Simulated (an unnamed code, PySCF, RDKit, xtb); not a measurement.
**C4H10P2S: ranking a sample of isomers**

Which of a sample of isomers of C4H10P2S is the most stable in the gas at 298.15 K, and what are its properties? The sample is small against all isomers, and the most stable one of this formula need not be in it.

The funnel: GFN2-xTB relaxations, single points with a density functional, relaxations at PBE-D3(BJ)/def2-SVP, harmonic vibrations (at GFN2-xTB), and a last energy at a higher level. All values are calculated.

### Step 1. Drawing up candidates

Isomers were taken from a list of plausible structures; this is a sample, not all of them. That gives 6 candidates.

| label | SMILES | spin |
| --- | --- | --- |
| c011 | C=CC[P@](C)(P)=S | singlet |
| c176 | C=C[P@H](=S)CCP | singlet |
| c454 | PP1CCSCC1 | singlet |
| c648 | C/C=C\[P@H](=S)CP | singlet |
| c764 | S=[PH]1CCPCC1 | singlet |
| c957 | C[C@@H]1[C@@H](C)P1(P)=S | singlet |

Candidates are built by distance geometry, with a force field where one applies, in up to four conformers (letters a to d).

### Step 2. First filter: tight binding

All 19 starts are relaxed the same way. One of them, c011a (taken from a list of plausible isomers, embedded by distance geometry and MMFF94), in full:

The input, start.xyz:

```xyz
17
c011a
C     -1.413856    -2.538271     1.888774
C     -1.567734    -1.702805     0.897196
C     -0.401464    -1.044192     0.173340
C      1.129678     1.234652    -0.494008
P     -0.371108     0.734382     0.295014
P     -0.184843     1.307876     2.398654
S     -2.001161     1.693907    -0.432474
H     -2.295819    -2.977491     2.398661
H     -0.448830    -2.851532     2.277361
H     -2.552208    -1.408300     0.560601
H     -0.450039    -1.365965    -0.906651
H      0.557034    -1.402681     0.561307
H      2.014480     0.710710    -0.015685
H      1.149616     0.930635    -1.519438
H      1.309166     2.306182    -0.383752
H     -0.430631     2.638000     2.237506
H     -1.475880     0.970041     2.755442
```

On the command line:

```
$ xtb start.xyz --gfn 2 --opt
```

What it wrote (excerpt; [...] marks lines left out):

```text
* xtb version 6.7.1
[...]
          :  # basis functions                  56          :
[...]
          :  # electrons                        42          :
[...]
          :  Hamiltonian                  GFN2-xTB          :
[...]
          :  net charge                          0          :
          :  unpaired electrons                  0          :
[...]
   *** convergence criteria satisfied after 13 iterations ***
[...]
   *** GEOMETRY OPTIMIZATION CONVERGED AFTER 22 ITERATIONS ***
[...]
   *** convergence criteria satisfied after 3 iterations ***
[...]
         ::                     SUMMARY                     ::
         :::::::::::::::::::::::::::::::::::::::::::::::::::::
         :: total energy             -21.943669820834 Eh    ::
         :: gradient norm              0.000238068828 Eh/a0 ::
         :: HOMO-LUMO gap              3.147587511852 eV    ::
         ::.................................................::
         :: SCC energy               -22.214983705054 Eh    ::
         :: -> isotropic ES            0.015966605499 Eh    ::
         :: -> anisotropic ES          0.000425809000 Eh    ::
         :: -> anisotropic XC          0.016437750923 Eh    ::
         :: -> dispersion             -0.016812887639 Eh    ::
         :: repulsion energy           0.271313884221 Eh    ::
         :: add. restraining           0.000000000000 Eh    ::
         :: total charge              -0.000000000000 e     ::
         :::::::::::::::::::::::::::::::::::::::::::::::::::::
[...]
        21        2.0000           -0.3597469              -9.7892 (HOMO)
        22                         -0.2440752              -6.6416 (LUMO)
[...]
          | TOTAL ENERGY              -21.943669820834 Eh   |
          | GRADIENT NORM               0.000238068828 Eh/α |
          | HOMO-LUMO GAP               3.147587511852 eV   |
           -------------------------------------------------
[...]
```

### Step 3. Distinct minima at GFN2-xTB

19 of the 19 relaxations converged; 2 ended on a minimum already found. 17 distinct structures remain:

| label | start | SMILES after | spin | energy (kcal/mol) |
| --- | --- | --- | --- | --- |
| c764a | drawn | S=[PH]1CCPCC1 | singlet | 0.0 |
| c764b | drawn | S=[PH]1CCPCC1 | singlet | 2.5 |
| c454b | drawn | PP1CCSCC1 | singlet | 11.8 |
| c454a | drawn | PP1CCSCC1 | singlet | 14.7 |
| c011a | drawn | C=CC[P@](C)(P)=S | singlet | 17.7 |
| c957a | drawn | C[C@@H]1[C@@H](C)P1(P)=S | singlet | 18.0 |
| c011b | drawn | C=CC[P@](C)(P)=S | singlet | 18.7 |
| c011d | drawn | C=CC[P@](C)(P)=S | singlet | 18.8 |
| c011c | drawn | C=CC[P@](C)(P)=S | singlet | 19.4 |
| c648c | drawn | C/C=C\[P@H](=S)CP | singlet | 25.5 |
| c648a | drawn | C/C=C\[P@H](=S)CP | singlet | 26.5 |
| c648b | drawn | C/C=C\[P@H](=S)CP | singlet | 26.7 |
| c648d | drawn | C/C=C\[P@H](=S)CP | singlet | 28.2 |
| c176d | drawn | C=C[P@H](=S)CCP | singlet | 29.1 |
| c176b | drawn | C=C[P@H](=S)CCP | singlet | 29.5 |
| c176a | drawn | C=C[P@H](=S)CCP | singlet | 29.6 |
| c176c | drawn | C=C[P@H](=S)CCP | singlet | 31.5 |

### Step 4. Screening with a density functional

A choice of the minima (the low ones first, few conformers of a pattern, up to a cap) and the lowest that fell apart get a single point at r2SCAN-D4/def2-SVP on the tight-binding geometry, and one at HF/STO-3G for comparison. The lowest singlets are also tried as triplets at the same geometry (label ending in t). Within 30 kcal/mol but not screened, among others: c011d, c011c, c648b, c648d, c176a. The first, c764a:

The input, input.yaml:

```yaml
crystal:
  periodic: [false, false, false]
  atoms:
    - symbol: C
      position_ang: [-0.062338, -0.278876, -0.989042]
    - symbol: C
      position_ang: [1.005514, -0.917671, -0.110082]
    - symbol: C
      position_ang: [0.342909, 0.686694, 2.072858]
    - symbol: C
      position_ang: [-0.756875, 1.401433, 1.297938]
    - symbol: P
      position_ang: [-1.489025, 0.366091, -0.029935]
    - symbol: P
      position_ang: [1.812469, 0.369930, 0.969932]
    - symbol: S
      position_ang: [-2.889329, 1.192851, -1.063018]
    - symbol: H
      position_ang: [-1.851083, -0.779079, 0.701022]
    - symbol: H
      position_ang: [0.341115, 0.570244, -1.554213]
    - symbol: H
      position_ang: [-0.467948, -0.991971, -1.716512]
    - symbol: H
      position_ang: [1.783217, -1.362571, -0.737833]
    - symbol: H
      position_ang: [0.569379, -1.708267, 0.508210]
    - symbol: H
      position_ang: [2.415231, -0.554571, 1.832313]
    - symbol: H
      position_ang: [0.677525, 1.314553, 2.903772]
    - symbol: H
      position_ang: [-0.029623, -0.256763, 2.483795]
    - symbol: H
      position_ang: [-1.582734, 1.703557, 1.952776]
    - symbol: H
      position_ang: [-0.377573, 2.308232, 0.811068]
basis:
  gaussian:
    orbitals: def2-SVP
magnetization:
  spin_polarized: false
  initial_magnetization: 0
hamiltonian:
  xc: r2scan
  dispersion: d4
scf:
  lower_state_search: off
```

On the command line:

```
$ dft run input.yaml --threads 4 --pin off --max-ram 7830MiB --events-out events.jsonl --progress --plain --runs-dir runs
```

What it wrote (excerpt; [...] marks lines left out):

```text
Warning: RAYON_NUM_THREADS=4 ignored (pool sized by the plan → 4); use --threads N
Functional definition: r2SCAN
  name "r2SCAN"
[...]
1831 factors; their error is unknown
[...]
mean field -33707.71081819 eV, -1238.7355246613 hartree, gradient 7.1e-6 eV, S^2 0.000000; 0 other end points of the search recorded, 0 dependent functions left out
reference -33707.71082939 eV, -1238.7355250730 hartree; 40, 40 occupied and 120, 120 virtual orbitals, 1831 factors
Total energy: -33707.86442856 eV, -1238.7411697383 hartree
Checks for a lower state left out: stability, starts, cluster_reference, orbital_swaps, neighbouring_geometries, increment
```

Run time: 3.3 s. Hardware: 4 threads of Arm Neoverse V1, shared host; peak memory 0.24 GiB.

Relative energies in kcal/mol, each column from its lowest structure that stays in one piece:

| label | SMILES | spin | GFN2-xTB | HF/STO-3G | r2SCAN-D4/def2-SVP |
| --- | --- | --- | --- | --- | --- |
| c764a | S=[PH]1CCPCC1 | singlet | 0.0 | 42.9 | 0.0 |
| c764b | S=[PH]1CCPCC1 | singlet | 2.5 | 45.7 | 2.3 |
| c011a | C=CC[P@](C)(P)=S | singlet | 17.7 | 84.6 | 12.8 |
| c011b | C=CC[P@](C)(P)=S | singlet | 18.7 | 84.4 | 13.2 |
| c454b | PP1CCSCC1 | singlet | 11.8 | 0.0 | 14.4 |
| c454a | PP1CCSCC1 | singlet | 14.7 | 3.2 | 17.9 |
| c957a | C[C@@H]1[C@@H](C)P1(P)=S | singlet | 18.0 | 78.4 | 18.4 |
| c648a | C/C=C\[P@H](=S)CP | singlet | 26.5 | 94.7 | 24.2 |
| c648c | C/C=C\[P@H](=S)CP | singlet | 25.5 | 94.3 | 24.4 |
| c176d | C=C[P@H](=S)CCP | singlet | 29.1 | 98.2 | 27.6 |
| c176b | C=C[P@H](=S)CCP | singlet | 29.5 | 99.2 | 29.7 |
| c011at | C=CC[P@](C)(P)=S | triplet | – | – | 106.6 |
| c764at | S=[PH]1CCPCC1 | triplet | – | – | 123.3 |

### Step 5. Refinement at PBE-D3(BJ)/def2-SVP

4 candidates are relaxed at PBE-D3(BJ)/def2-SVP (chosen among the lowest in one piece, one conformer a pattern). The first, c764a:

The input, input.yaml:

```yaml
basis:
  gaussian:
    orbitals: def2-SVP
crystal:
  periodic: [false, false, false]
  atoms:
    - {symbol: C, position_ang: [-0.062338, -0.278876, -0.989042]}
    - {symbol: C, position_ang: [1.005514, -0.917671, -0.110082]}
    - {symbol: C, position_ang: [0.342909, 0.686694, 2.072858]}
    - {symbol: C, position_ang: [-0.756875, 1.401433, 1.297938]}
    - {symbol: P, position_ang: [-1.489025, 0.366091, -0.029935]}
    - {symbol: P, position_ang: [1.812469, 0.369930, 0.969932]}
    - {symbol: S, position_ang: [-2.889329, 1.192851, -1.063018]}
    - {symbol: H, position_ang: [-1.851083, -0.779079, 0.701022]}
    - {symbol: H, position_ang: [0.341115, 0.570244, -1.554213]}
    - {symbol: H, position_ang: [-0.467948, -0.991971, -1.716512]}
    - {symbol: H, position_ang: [1.783217, -1.362571, -0.737833]}
    - {symbol: H, position_ang: [0.569379, -1.708267, 0.508210]}
    - {symbol: H, position_ang: [2.415231, -0.554571, 1.832313]}
    - {symbol: H, position_ang: [0.677525, 1.314553, 2.903772]}
    - {symbol: H, position_ang: [-0.029623, -0.256763, 2.483795]}
    - {symbol: H, position_ang: [-1.582734, 1.703557, 1.952776]}
    - {symbol: H, position_ang: [-0.377573, 2.308232, 0.811068]}
magnetization:
  spin_polarized: false
  initial_magnetization: 0
hamiltonian:
  xc: pbe
  dispersion: d3bj
scf:
  lower_state_search: off
relax:
  f_tol: 0.006
```

On the command line:

```
$ dft run input.yaml --threads 4 --pin off --max-ram 7830MiB --events-out events.jsonl --progress --plain --runs-dir runs
```

What it wrote (excerpt; [...] marks lines left out):

```text
Warning: RAYON_NUM_THREADS=4 ignored (pool sized by the plan → 4); use --threads N
[...]
Functional definition: PBE
  name "PBE"
[...]
1831 factors; their error is unknown
[...]
mean field -33692.93864015 eV, -1238.1926571314 hartree, gradient 3.2e-6 eV, S^2 0.000000; 0 other end points of the search recorded, 0 dependent functions left out
[...]
reference -33692.93867743 eV, -1238.1926585015 hartree; 40, 40 occupied and 120, 120 virtual orbitals, 1831 factors
[...]
Atom 13 at     0.690904     1.365977     2.916882 Å, force     0.000764    -0.000475     0.000740 eV/Å
Atom 14 at    -0.037313    -0.224572     2.564094 Å, force     0.000090    -0.000145     0.000141 eV/Å
Atom 15 at    -1.602716     1.727332     1.940212 Å, force     0.000411    -0.000335     0.000757 eV/Å
Atom 16 at    -0.389523     2.316190     0.776873 Å, force     0.001445     0.001409     0.000184 eV/Å
Dipole moment:     0.581489    -0.431214     0.493516 e Å
Checks for a lower state left out: stability, starts, cluster_reference, orbital_swaps, neighbouring_geometries, increment
```

It took 12 s on 4 threads of Arm Neoverse V1, shared host; peak memory 0.24 GiB.

Energy change by step (eV): 0.0000, -0.1006, -0.1129, -0.1155, -0.1157, -0.1157.

After the run. Some bond lengths: C1–C2 1.535 Å, C3–C4 1.535 Å, C1–P5 1.852 Å, C4–P5 1.852 Å, C2–P6 1.885 Å, C3–P6 1.885 Å, P5–S7 1.953 Å, P5–H8 1.445 Å, C1–H9 1.111 Å, C1–H10 1.110 Å, C2–H11 1.110 Å, C2–H12 1.111 Å, P6–H13 1.441 Å, C3–H14 1.110 Å, C3–H15 1.111 Å, C4–H16 1.110 Å. Some angles: C1–C2–P6 111.1°, C2–C1–P5 114.4°, C3–C4–P5 114.4°, C4–C3–P6 111.1°, C1–P5–C4 104.1°, C1–P5–S7 116.0°, C4–P5–S7 116.0°, C2–P6–C3 97.7°, C1–C2–H11 109.7°, C1–C2–H12 110.6°.

### Step 6. Ranking at PBE-D3(BJ)/def2-SVP

| label | spin | r2SCAN-D4/def2-SVP (kcal/mol) | PBE-D3(BJ)/def2-SVP, relaxed (kcal/mol) | time |
| --- | --- | --- | --- | --- |
| c764a | singlet | 0.0 | 0.0 | 12 s |
| c454b | singlet | 14.4 | 9.6 | 14 s |
| c011a | singlet | 12.8 | 10.6 | 29 s |
| c957a | singlet | 18.4 | 16.4 | 20 s |

c764a: Some bond lengths: C1–C2 1.535 Å, C3–C4 1.535 Å, C1–P5 1.852 Å, C4–P5 1.852 Å, C2–P6 1.885 Å, C3–P6 1.885 Å, P5–S7 1.953 Å, P5–H8 1.445 Å, C1–H9 1.111 Å, C1–H10 1.110 Å, C2–H11 1.110 Å, C2–H12 1.111 Å, P6–H13 1.441 Å, C3–H14 1.110 Å, C3–H15 1.111 Å, C4–H16 1.110 Å. Some angles: C1–C2–P6 111.1°, C2–C1–P5 114.4°, C3–C4–P5 114.4°, C4–C3–P6 111.1°, C1–P5–C4 104.1°, C1–P5–S7 116.0°, C4–P5–S7 116.0°, C2–P6–C3 97.7°, C1–C2–H11 109.7°, C1–C2–H12 110.6°.

c454b: Some bond lengths: C1–C2 1.528 Å, C3–C4 1.528 Å, C1–P6 1.884 Å, C4–P6 1.884 Å, P5–P6 2.271 Å, C2–S7 1.830 Å, C3–S7 1.830 Å, P5–H8 1.443 Å, P5–H9 1.443 Å, C1–H10 1.112 Å, C1–H11 1.113 Å, C2–H12 1.111 Å, C2–H13 1.110 Å, C3–H14 1.111 Å, C3–H15 1.110 Å, C4–H16 1.113 Å. Some angles: C1–C2–S7 113.9°, C2–C1–P6 118.1°, C3–C4–P6 118.1°, C4–C3–S7 113.9°, C1–P6–C4 100.3°, C1–P6–P5 98.4°, C4–P6–P5 98.4°, C2–S7–C3 99.1°, C1–C2–H12 111.2°, C1–C2–H13 110.6°.

c011a: Bond lengths: C1–C2 1.345 Å, C2–C3 1.497 Å, C3–P5 1.867 Å, C4–P5 1.841 Å, P5–P6 2.258 Å, P5–S7 1.961 Å, C1–H8 1.101 Å, C1–H9 1.103 Å, C2–H10 1.104 Å, C3–H11 1.112 Å, C3–H12 1.110 Å, C4–H13 1.108 Å, C4–H14 1.108 Å, C4–H15 1.107 Å, P6–H16 1.440 Å, P6–H17 1.438 Å. Some angles: C1–C2–C3 124.6°, C2–C3–P5 111.3°, C3–P5–C4 103.7°, C3–P5–P6 101.1°, C3–P5–S7 114.3°, C4–P5–P6 102.1°, C4–P5–S7 114.7°, P6–P5–S7 118.8°, C1–C2–H10 120.1°, C3–C2–H10 115.2°.

c957a: Some bond lengths: C1–C2 1.512 Å, C2–C3 1.543 Å, C3–C4 1.512 Å, C2–P5 1.853 Å, C3–P5 1.847 Å, P5–P6 2.228 Å, P5–S7 1.960 Å, C1–H8 1.109 Å, C1–H9 1.111 Å, C1–H10 1.108 Å, C2–H11 1.106 Å, C3–H12 1.107 Å, C4–H13 1.109 Å, C4–H14 1.112 Å, C4–H15 1.108 Å, P6–H16 1.440 Å. Some angles: C1–C2–C3 120.3°, C1–C2–P5 119.0°, C3–C2–P5 65.2°, C2–C3–C4 121.0°, C2–C3–P5 65.5°, C4–C3–P5 125.3°, C2–P5–C3 49.3°, C2–P5–P6 106.4°, C2–P5–S7 123.9°, C3–P5–P6 107.7°.

### Step 7. Are they minima? Harmonic frequencies

The lowest few in one piece go on as finalists (c957a drops out). In this search the thermal terms come from GFN2-xTB at its own nearest minimum. The first, c764a:

The input, start.xyz:

```xyz
17
c764a
C     -0.064823    -0.275301    -0.992111
C      1.023718    -0.928372    -0.129092
C      0.348726     0.704772     2.093177
C     -0.759366     1.405012     1.294414
P     -1.517602     0.362317    -0.035810
P      1.842439     0.335986     1.004155
S     -2.931478     1.207011    -1.085993
H     -1.878869    -0.814902     0.719548
H      0.319839     0.600119    -1.558284
H     -0.484311    -0.978385    -1.741702
H      1.814608    -1.352839    -0.782614
H      0.602356    -1.772334     0.457981
H      2.464242    -0.614194     1.891318
H      0.690904     1.365977     2.916882
H     -0.037313    -0.224572     2.564094
H     -1.602716     1.727332     1.940212
H     -0.389523     2.316190     0.776873
```

On the command line:

```
$ xtb start.xyz --gfn 2 --ohess tight
```

What it wrote (excerpt; [...] marks lines left out):

```text
[...]
         ::                     SUMMARY                     ::
         :::::::::::::::::::::::::::::::::::::::::::::::::::::
         :: total energy             -21.971828743694 Eh    ::
         :: gradient norm              0.000258027342 Eh/a0 ::
         :: HOMO-LUMO gap              4.463332164124 eV    ::
         ::.................................................::
         :: SCC energy               -22.207500333785 Eh    ::
         :: -> isotropic ES            0.013190668749 Eh    ::
         :: -> anisotropic ES          0.002639946052 Eh    ::
         :: -> anisotropic XC          0.013443102138 Eh    ::
         :: -> dispersion             -0.016430201942 Eh    ::
         :: repulsion energy           0.235671590091 Eh    ::
         :: add. restraining           0.000000000000 Eh    ::
         :: total charge              -0.000000000000 e     ::
         :::::::::::::::::::::::::::::::::::::::::::::::::::::
[...]
          | TOTAL ENERGY              -21.971828743694 Eh   |
          | TOTAL ENTHALPY            -21.832582707464 Eh   |
          | TOTAL FREE ENERGY         -21.875490749398 Eh   |
          | GRADIENT NORM               0.000258022581 Eh/α |
[...]
```

### Step 8. Thermal terms of the finalists

As xtb prints them, at 298.15 K, with its own treatment of low modes:

| label | SMILES | spin | lowest mode (cm⁻¹) | zero-point (kcal/mol) | G − E (kcal/mol) |
| --- | --- | --- | --- | --- | --- |
| c764a | S=[PH]1CCPCC1 | singlet | 83 | 81.5 | 60.5 |
| c454b | PP1CCSCC1 | singlet | 97 | 81.3 | 59.9 |
| c011a | C=CC[P@](C)(P)=S | singlet | 37 | 78.8 | 55.6 |

### Step 9. Last filter: a higher level

Each finalist gets a single point at CCSD(T)/def2-SVP + MP2/def2-TZVPP - MP2/def2-SVP.

c764a, CCSD(T)/def2-SVP:

The input, input.yaml:

```yaml
crystal:
  periodic: [false, false, false]
  atoms:
    - {symbol: C, position_ang: [-0.064823, -0.275301, -0.992111]}
    - {symbol: C, position_ang: [1.023718, -0.928372, -0.129092]}
    - {symbol: C, position_ang: [0.348726, 0.704772, 2.093177]}
    - {symbol: C, position_ang: [-0.759366, 1.405012, 1.294414]}
    - {symbol: P, position_ang: [-1.517602, 0.362317, -0.035810]}
    - {symbol: P, position_ang: [1.842439, 0.335986, 1.004155]}
    - {symbol: S, position_ang: [-2.931478, 1.207011, -1.085993]}
    - {symbol: H, position_ang: [-1.878869, -0.814902, 0.719548]}
    - {symbol: H, position_ang: [0.319839, 0.600119, -1.558284]}
    - {symbol: H, position_ang: [-0.484311, -0.978385, -1.741702]}
    - {symbol: H, position_ang: [1.814608, -1.352839, -0.782614]}
    - {symbol: H, position_ang: [0.602356, -1.772334, 0.457981]}
    - {symbol: H, position_ang: [2.464242, -0.614194, 1.891318]}
    - {symbol: H, position_ang: [0.690904, 1.365977, 2.916882]}
    - {symbol: H, position_ang: [-0.037313, -0.224572, 2.564094]}
    - {symbol: H, position_ang: [-1.602716, 1.727332, 1.940212]}
    - {symbol: H, position_ang: [-0.389523, 2.316190, 0.776873]}
basis:
  gaussian: {orbitals: def2-SVP}
correlation: {method: ccsd_t, frozen_orbitals: {C: 1, S: 5, H: 0, P: 5}}
```

On the command line:

```
$ dft run input.yaml --threads 4 --pin off --max-ram 7830MiB --events-out events.jsonl --progress --plain --runs-dir runs
```

What it wrote (excerpt; [...] marks lines left out):

```text
Warning: RAYON_NUM_THREADS=4 ignored (pool sized by the plan → 4); use --threads N
Functional definition: HF
  name "HF"
[...]
1586 factors; integrals over basis functions are off by at most 8.9e-4 eV
[...]
mean field -33629.44055162 eV, -1235.8591454185 hartree, gradient 1.1e-6 eV, S^2 0.000000; 0 other end points of the search recorded, 0 dependent functions left out
19 core orbitals not correlated: weight in the atoms' cores, before any rotation towards them, 1.000 or more for the frozen orbitals, at most 0.000 for the correlated occupied ones
reference -33629.44055162 eV, -1235.8591454185 hartree; 21, 21 occupied and 120, 120 virtual orbitals, 1586 factors
second order -25.39873967 eV of doubles, -0.00000000 eV of singles
cycle   1  -26.80791471 eV  change    -1.4e0 eV  update   1.2e-1
[...]
cycle   9  -27.69898500 eV  change    6.8e-7 eV  update   2.2e-5
perturbative correction -0.99335022 eV, -0.0365049474 hartree
Total energy: -33658.13288685 eV, -1236.9135692898 hartree
```

Wall time 48 s (4 threads of Arm Neoverse V1, shared host); peak memory 1.5 GiB.

### Step 10. c764a at MP2/def2-TZVPP

input.yaml: that of step 9 with these lines changed.

```diff
@@ -1 +1,4 @@
+basis:
+  gaussian:
+    orbitals: def2-TZVPP
 crystal:
@@ -20,4 +23,4 @@
     - {symbol: H, position_ang: [-0.389523, 2.316190, 0.776873]}
-basis:
-  gaussian: {orbitals: def2-SVP}
-correlation: {method: ccsd_t, frozen_orbitals: {C: 1, S: 5, H: 0, P: 5}}
+correlation:
+  method: mp2
+  frozen_orbitals: {C: 1, S: 5, H: 0, P: 5}
```

On the command line:

```
$ dft run input.yaml --threads 4 --pin off --max-ram 7830MiB --events-out events.jsonl --progress --plain --runs-dir runs
```

What it wrote (excerpt; [...] marks lines left out):

```text
Warning: RAYON_NUM_THREADS=4 ignored (pool sized by the plan → 4); use --threads N
Functional definition: HF
  name "HF"
[...]
2262 factors; integrals over basis functions are off by at most 8.9e-4 eV
[...]
mean field -33644.61277223 eV, -1236.4167142420 hartree, gradient 8.4e-6 eV, S^2 0.000000; 0 other end points of the search recorded, 0 dependent functions left out
19 core orbitals not correlated: weight in the atoms' cores, before any rotation towards them, 1.000 or more for the frozen orbitals, at most 0.000 for the correlated occupied ones
reference -33644.61277223 eV, -1236.4167142420 hartree; 21, 21 occupied and 350, 350 virtual orbitals, 2262 factors
second order -31.90761211 eV of doubles, -0.00000000 eV of singles
Total energy: -33676.52038435 eV, -1237.5892973594 hartree
```

Wall time 17 s (4 threads of Arm Neoverse V1, shared host); peak memory 1.7 GiB.

(Part 1 of 2 ends here.)
